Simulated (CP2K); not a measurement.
**C2H5FOSi (SMILES C=C[SiH](O)F) at MNDOD**

What is the energy difference between two shapes of C2H5FOSi at MNDOD? 

The results are computed with CP2K 2026.2.

### 1 The structure to begin with

The species is C2H5FOSi (10 atoms), meant as a singlet with charge 0. SMILES: `C=C[SiH](O)F`. The shape is that of a GFN2-xTB optimisation. This is one conformer, not always the lowest.

Bond lengths: C1–C2 1.325 Å, C2–Si3 1.880 Å, Si3–O4 1.616 Å, Si3–F5 1.618 Å, C1–H6 1.079 Å, C1–H7 1.079 Å, C2–H8 1.083 Å, Si3–H9 1.446 Å, O4–H10 0.954 Å. Some angles: C1–C2–Si3 124.8°, C2–Si3–O4 114.4°, C2–Si3–F5 105.3°, O4–Si3–F5 107.8°, C1–C2–H8 118.1°, Si3–C2–H8 117.1°, C2–C1–H6 121.6°, C2–C1–H7 122.7°, C2–Si3–H9 117.3°, O4–Si3–H9 104.0°.

### 2 Energy and gradient at MNDOD

Contents of qs.inp:

```
&GLOBAL
  PROJECT_NAME qs
  RUN_TYPE ENERGY_FORCE
  PRINT_LEVEL MEDIUM
&END GLOBAL
&FORCE_EVAL
  METHOD QUICKSTEP
  &DFT
    &QS
      METHOD MNDOD
      EPS_DEFAULT 1.0E-10
      &SE
        &COULOMB
          CUTOFF [angstrom] 50
          RC_RANGE [angstrom] 0
        &END COULOMB
        &EXCHANGE
          CUTOFF [angstrom] 50
          RC_RANGE [angstrom] 0
        &END EXCHANGE
      &END SE
    &END QS
    &POISSON
      PERIODIC NONE
      POISSON_SOLVER ANALYTIC
    &END POISSON
    &SCF
      SCF_GUESS ATOMIC
      EPS_SCF 1.0E-06
      MAX_SCF 40
      &OT
        MINIMIZER CG
        PRECONDITIONER FULL_ALL
      &END OT
      &OUTER_SCF
        EPS_SCF 1.0E-06
        MAX_SCF 5
      &END OUTER_SCF
    &END SCF
    &PRINT
      &MOMENTS
        PERIODIC F
        REFERENCE COM
        MAX_MOMENT 1
      &END MOMENTS
      &MO_CUBES
        NLUMO 3
        NHOMO -1
        WRITE_CUBE F
      &END MO_CUBES
      &HIRSHFELD OFF
      &END HIRSHFELD
    &END PRINT
  &END DFT
  &SUBSYS
    &CELL
      ABC 11.9 11 11.6
      PERIODIC NONE
    &END CELL
    &COORD
      UNIT bohr
      C     -2.2571078     0.8997553     2.1247703
      C     -1.2313455     1.3597902    -0.1127033
      Si     1.0730432    -0.7803246    -1.7636814
      O      2.6735278    -2.5919861     0.1019129
      F      3.0426102     1.0885578    -3.1705258
      H     -1.8053688    -0.7851812     3.1791807
      H     -3.5849049     2.1707662     3.0092566
      H     -1.7711080     3.0774001    -1.0876697
      H      0.0712805    -2.4906968    -3.6441479
      H      3.7893922    -1.9480998     1.3636075
    &END COORD
    &TOPOLOGY
      &CENTER_COORDINATES
      &END CENTER_COORDINATES
    &END TOPOLOGY
  &END SUBSYS
  &PRINT
    &FORCES ON
    &END FORCES
  &END PRINT
&END FORCE_EVAL
```

The run is started by

```bash
$ OMP_NUM_THREADS=1 cp2k.psmp -i qs.inp -o qs.out
```

Output:

```text
CP2K| version string:                                       CP2K version 2026.2
[...]
 GLOBAL| Method name                                                        CP2K
[...]
 GLOBAL| Run type                                                   ENERGY_FORCE
[...]
                             - Atoms:                                         10
[...]
                             - Spherical basis functions:                     30
[...]
 Number of electrons:                                                         30
[...]
     1 OT CG       0.15E+00    0.0     0.29341572       -38.1267030313 -3.81E+01
[...]
     4 OT CG       0.39E+00    0.0     0.00000056       -44.7477259053 -6.32E-10
  *** SCF run converged in     4 steps ***
  Core-core repulsion energy [eV]:                           2122.05282556824704
  Core Hamiltonian energy [eV]:                             -2008.04142536589802
  Two-electron integral energy [eV]:                        -2663.31789304105314
  Electronic energy [eV]:                                   -3339.70037188642436
  Total energy [eV]:                                        -1217.64754631817755
  Atomic reference energy [eV]:                              1211.11657670309478
  Heat of formation [kcal/mol]:                              -150.60774912991664
[...]
 SE_DIPOLE| Moment [Debye]          0.27007138      -0.59505293      -2.42738944
 SE_DIPOLE| Derivative [a.u.]       0.00000000       0.00000000       0.00000000
 *** WARNING in qs_scf_post_se.F:140 :: Printing of MO cube files not ***
 *** implemented for Semi-Empirical method.                           ***
 ENERGY| Total FORCE_EVAL ( QS ) energy [hartree]            -44.747725905368981
 FORCES| Atomic forces [hartree/bohr]
 FORCES|   Atom     x               y               z               |f|
 FORCES|      1 -3.99057081E-03 -3.62092713E-03  1.13468792E-02   1.25613469E-02
 FORCES|      2  1.23414862E-02 -1.39660611E-02 -2.47566609E-02   3.09879881E-02
 FORCES|      3 -8.83710678E-02  1.88292851E-03 -2.41950185E-02   9.16427300E-02
 FORCES|      4  4.65585117E-02 -3.67763346E-02  5.74623244E-02   8.25960806E-02
 FORCES|      5  4.87273610E-02  4.69040636E-02 -3.83977688E-02   7.77736173E-02
 FORCES|      6 -2.16538157E-03 -8.75755287E-03  1.21537243E-02   1.51359382E-02
 FORCES|      7 -6.44866055E-03  4.05537402E-03  7.19775722E-03   1.04804098E-02
 FORCES|      8 -1.57086817E-03  1.18186279E-02 -9.82545583E-03   1.54495040E-02
 FORCES|      9 -5.43930245E-03  9.69682607E-03  7.41037478E-03   1.33614408E-02
 FORCES|     10  3.58492348E-04 -1.12369444E-02  1.60384410E-03   1.13564850E-02
 FORCES| Sum     9.43689571E-16  1.00613962E-16 -1.44328993E-15
 FORCES| Total atomic force                                       1.72735607E-15
[...]
```

Run time: 0.76 s. Hardware: 1 thread of Arm Neoverse V1, shared host.

### 3 The distorted shape

Contents of qs.inp:

```
&GLOBAL
  PROJECT_NAME qs
  RUN_TYPE ENERGY_FORCE
  PRINT_LEVEL MEDIUM
&END GLOBAL

&FORCE_EVAL
  METHOD QUICKSTEP
  &DFT
    ! Quickstep
    &QS
      METHOD MNDOD
      EPS_DEFAULT 1.0E-10
      &SE
        &COULOMB
          CUTOFF [angstrom] 50
          RC_RANGE [angstrom] 0
        &END COULOMB
        &EXCHANGE
          CUTOFF [angstrom] 50
          RC_RANGE [angstrom] 0
        &END EXCHANGE
      &END SE
    &END QS
    ! no periodic images
    &POISSON
      PERIODIC NONE
      POISSON_SOLVER ANALYTIC
    &END POISSON
    ! self-consistent field
    &SCF
      SCF_GUESS ATOMIC
      EPS_SCF 1.0E-06
      MAX_SCF 40
      &OT
        MINIMIZER CG
        PRECONDITIONER FULL_ALL
      &END OT
      &OUTER_SCF
        EPS_SCF 1.0E-06
        MAX_SCF 5
      &END OUTER_SCF
    &END SCF
    ! extra output
    &PRINT
      &MOMENTS
        PERIODIC F
        REFERENCE COM
        MAX_MOMENT 1
      &END MOMENTS
      &MO_CUBES
        NLUMO 3
        NHOMO -1
        WRITE_CUBE F
      &END MO_CUBES
      &HIRSHFELD OFF
      &END HIRSHFELD
    &END PRINT
  &END DFT
  ! structure
  &SUBSYS
    ! box in angstrom
    &CELL
      ABC 11.8 11.1 11.7
      PERIODIC NONE
    &END CELL
    &COORD
      UNIT bohr
      C     -2.2032071     0.9495099     2.1814035
      C     -1.3471310     1.5038781     0.0603805
      Si     1.0447823    -0.6552795    -1.7868098
      O      2.6308824    -2.8939795     0.1405862
      F      3.1491851     0.9689797    -3.0479374
      H     -1.5399794    -0.6093176     3.0692365
      H     -3.3351342     2.2821485     2.9003422
      H     -1.7161113     3.0148672    -1.0546051
      H      0.1002613    -2.4618747    -3.8387008
      H      3.8080325    -2.0094705     1.4596585
    &END COORD
    &TOPOLOGY
      &CENTER_COORDINATES
      &END CENTER_COORDINATES
    &END TOPOLOGY
  &END SUBSYS
  ! extra output
  &PRINT
    &FORCES ON
    &END FORCES
  &END PRINT
&END FORCE_EVAL
```

The run is started by

```bash
$ OMP_NUM_THREADS=1 cp2k.psmp -i qs.inp > qs.out 2>&1
```

Output:

```text
CP2K| version string:                                       CP2K version 2026.2
[...]
 GLOBAL| Method name                                                        CP2K
[...]
 GLOBAL| Run type                                                   ENERGY_FORCE
[...]
                             - Atoms:                                         10
[...]
                             - Spherical basis functions:                     30
[...]
 Number of electrons:                                                         30
[...]
     1 OT CG       0.15E+00    0.0     0.29488973       -38.0279455531 -3.80E+01
[...]
     4 OT CG       0.40E+00    0.0     0.00000055       -44.6774733418 -4.50E-10
  *** SCF run converged in     4 steps ***
  Core-core repulsion energy [eV]:                           2106.49421202412350
  Core Hamiltonian energy [eV]:                             -2003.45096393010022
  Two-electron integral energy [eV]:                        -2637.55824987772075
  Electronic energy [eV]:                                   -3322.23008886896059
  Total energy [eV]:                                        -1215.73587684483709
  Atomic reference energy [eV]:                              1211.11657670309478
  Heat of formation [kcal/mol]:                              -106.52360030839120
[...]
 SE_DIPOLE| Moment [Debye]          0.49855752      -1.79368359      -1.83105749
 SE_DIPOLE| Derivative [a.u.]       0.00000000       0.00000000       0.00000000
 *** WARNING in qs_scf_post_se.F:140 :: Printing of MO cube files not ***
 *** implemented for Semi-Empirical method.                           ***
 ENERGY| Total FORCE_EVAL ( QS ) energy [hartree]            -44.677473341828851
 FORCES| Atomic forces [hartree/bohr]
 FORCES|   Atom     x               y               z               |f|
 FORCES|      1 -1.75149262E-02 -1.69423212E-02  6.16713198E-02   6.63111346E-02
 FORCES|      2  1.10008583E-01 -5.58339934E-02 -1.53537700E-01   1.96959764E-01
 FORCES|      3 -9.91056180E-02 -1.16263007E-01  5.78959950E-02   1.63373672E-01
 FORCES|      4  3.32017096E-02  6.86711860E-02  4.29123223E-02   8.75188706E-02
 FORCES|      5  9.76622644E-02  8.41836480E-02 -5.93421882E-02   1.41937662E-01
 FORCES|      6  8.78833089E-03 -6.18997008E-02  5.35153214E-02   8.22963993E-02
 FORCES|      7 -6.40042224E-02  4.82965867E-02  5.94588464E-02   9.98221177E-02
 FORCES|      8 -2.18889065E-02  6.64804125E-02 -3.90455821E-02   8.01456609E-02
 FORCES|      9 -1.64166765E-03  2.77999667E-02  2.62533928E-02   3.82723641E-02
 FORCES|     10 -4.55055475E-02 -4.44927773E-02 -4.97817272E-02   8.07996438E-02
 FORCES| Sum     1.24900090E-15  1.37390099E-15 -3.60822483E-16
 FORCES| Total atomic force                                       1.89150735E-15
[...]
```

It took 0.75 s on 1 thread of Arm Neoverse V1, shared host.

### 4 Results

Level: MNDOD.

| quantity | value |
| --- | --- |
| first shape: total energy | -44.74773 Eh |
| first shape: dipole moment | 2.51 D |
| first shape: heat of formation at this unrelaxed shape | -150.6 kcal/mol |
| first shape: largest force on an atom | 4.712 eV/Å |
| distorted shape: total energy | -44.67747 Eh |
| distorted shape: dipole moment | 2.61 D |
| distorted shape: heat of formation at this unrelaxed shape | -106.5 kcal/mol |
| distorted shape: largest force on an atom | 10.128 eV/Å |
| energy change with the atoms displaced | 1.912 eV |

With the atoms displaced the energy rises by 1.91 eV (44 kcal/mol). The first shape isn't relaxed at this level, so the change isn't measured from a minimum. The largest force (first shape) is 4.71 eV/Å: the shape isn't a stationary point for this species at this level. Mulliken charges (first shape) run from -0.44 on O4 to +0.93 on Si3.
